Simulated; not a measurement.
**BRu5: from a guess to a relaxed structure**

The task: take a trial cell of BRu5 to zero force and stress.

Computed with an electronic-structure code (DFT PBE, scalar-relativistic, plane waves, PAW, unless a step's input says otherwise).

## Step 1: The structure to begin with

It takes space group P6/mmm (No. 191, hexagonal). Conventional cell: a = 4.743 Å, b = 4.743 Å, c = 3.882 Å, α = 90.00°, β = 90.00°, γ = 120.00°. Around B (site symmetry 6/mmm) lie 18 Ru at 2.74 to 3.06 Å. Ru (site symmetry mmm) has 8 Ru at 2.37 to 2.38 Å and 4 B at 3.06 Å as nearest neighbours. Around Ru (site symmetry -6m2) lie 9 Ru at 2.38 to 2.74 Å and 3 B at 2.74 Å.

As a file:

```cif
data_structure
_symmetry_space_group_name_H-M 'P 1'
_symmetry_Int_Tables_number 1
_cell_length_a 4.7429
_cell_length_b 4.7429
_cell_length_c 3.8825
_cell_angle_alpha 90.000
_cell_angle_beta 90.000
_cell_angle_gamma 120.000
_cell_volume 75.64
loop_
_atom_site_label
_atom_site_type_symbol
_atom_site_fract_x
_atom_site_fract_y
_atom_site_fract_z
_atom_site_occupancy
B1 B 0.00000 0.00000 0.00000 1
Ru1 Ru 0.50000 0.00000 0.50000 1
Ru2 Ru 0.50000 0.50000 0.50000 1
Ru3 Ru 0.00000 0.50000 0.50000 1
Ru4 Ru 0.33333 0.66667 0.00000 1
Ru5 Ru 0.66667 0.33333 0.00000 1
```

A structure generator made this guess: species swapped into a database cell of YCu5 (P6/mmm, No. 191), with B on the Y sites and Ru on the Cu sites. Lengths come from tabulated atomic sizes and are only a guess.

## Step 2: Probe: one point on a coarse mesh

File input.yaml:

```yaml
crystal:
  lattice:
    - [4.74290278, 0.0, 0.0]
    - [-2.37145139, 4.10747429, 0.0]
    - [0.0, 0.0, 3.88245222]
  atoms:
    - { symbol: B, position: [0.0, 0.0, 0.0] }
    - { symbol: Ru, position: [0.5, 0.0, 0.5] }
    - { symbol: Ru, position: [0.5, 0.5, 0.5] }
    - { symbol: Ru, position: [0.0, 0.5, 0.5] }
    - { symbol: Ru, position: [0.33333333, 0.66666667, 0.0] }
    - { symbol: Ru, position: [0.66666667, 0.33333333, 0.0] }
basis:
  ecutwfc: 420
kpoints:
  mp_grid: { grid: [6, 6, 4] }
hamiltonian:
  xc: pbe
scf:
  occupations: { method: gaussian, width: 0.1 }
  lower_state_search: "off"
output:
  forces: true
  stress: true
  eigenvalues: true
```

Command:

```console
dft run input.yaml --threads 1 --pin off --max-ram 2560MiB --backend cpu --events-out ev --progress --plain --runs-dir out
```

Log, cut to the lines that bear on the results:

```text
Warning: RAYON_NUM_THREADS=1 ignored (pool sized by the plan → 1); use --threads N
[...]
Pseudopotentials: kind: paw
Pseudopotential: B, paw, valence charge 3, recommended cutoff 420 eV (normal), B.paw
Pseudopotential: Ru, paw, valence charge 16, recommended cutoff 420 eV (normal), Ru.paw
Functional definition: PBE
[...]
Crystal: 6 atoms, lattice volume = 75.635 Å³
Basis set: ecut = 420 eV, 1471 PW (Γ), exchange–correlation on 64×64×54 points (8 copies of the dense FFT grid, shifted against one another)
Bands: 50, of which v1, the nominal top of the filled ones, is band 42 counted from 1 (41 counted from 0)
Symmetry: 24 space group operations
Space group: P6/mmm (ITA 191), of the structure as read, at distance tolerance 4.2e-5 Å
[...]
SCF converged after 7 iterations
Free energy (F): -29536.815830 eV
[...]
E sigma→0 (E₀):  -29536.794203 eV
Entropy (-TS):   -0.043253 eV (-7.209 meV/atom)
Fermi energy:    22.381460 eV
[...]
--- Forces (eV/Å), atoms counted from 1 ---
  atom   1  B      0.00000000    -0.00000000     0.00000000
  atom   2  Ru    -0.00000000     0.00000000    -0.00000000
  atom   3  Ru    -0.00000000     0.00000000    -0.00000000
  atom   4  Ru    -0.00000000     0.00000000     0.00000000
  atom   5  Ru     0.00000000    -0.00000000     0.00000000
  atom   6  Ru     0.00000000     0.00000000    -0.00000000
[...]
--- Stress (GPa, compression-positive) ---
       52.895917      -0.000000       0.000000
       -0.000000      52.895917       0.000000
        0.000000       0.000000     119.337366
  P = ⅓ Tr σ = 75.0431 GPa (750.431 kbar)
--- Band table (eV; the first three rows and the last of 21) ---
[...]
```

It took 4 s on 1 thread of Intel Xeon at 2.70GHz, shared host; peak memory 0.39 GiB.

From the probe: pressure 75.0 GPa, largest force 0.00 eV/Å, gap on this mesh none (metal). A guess like this is first relaxed loosely on the coarse mesh.

[end of part 1 of 3]
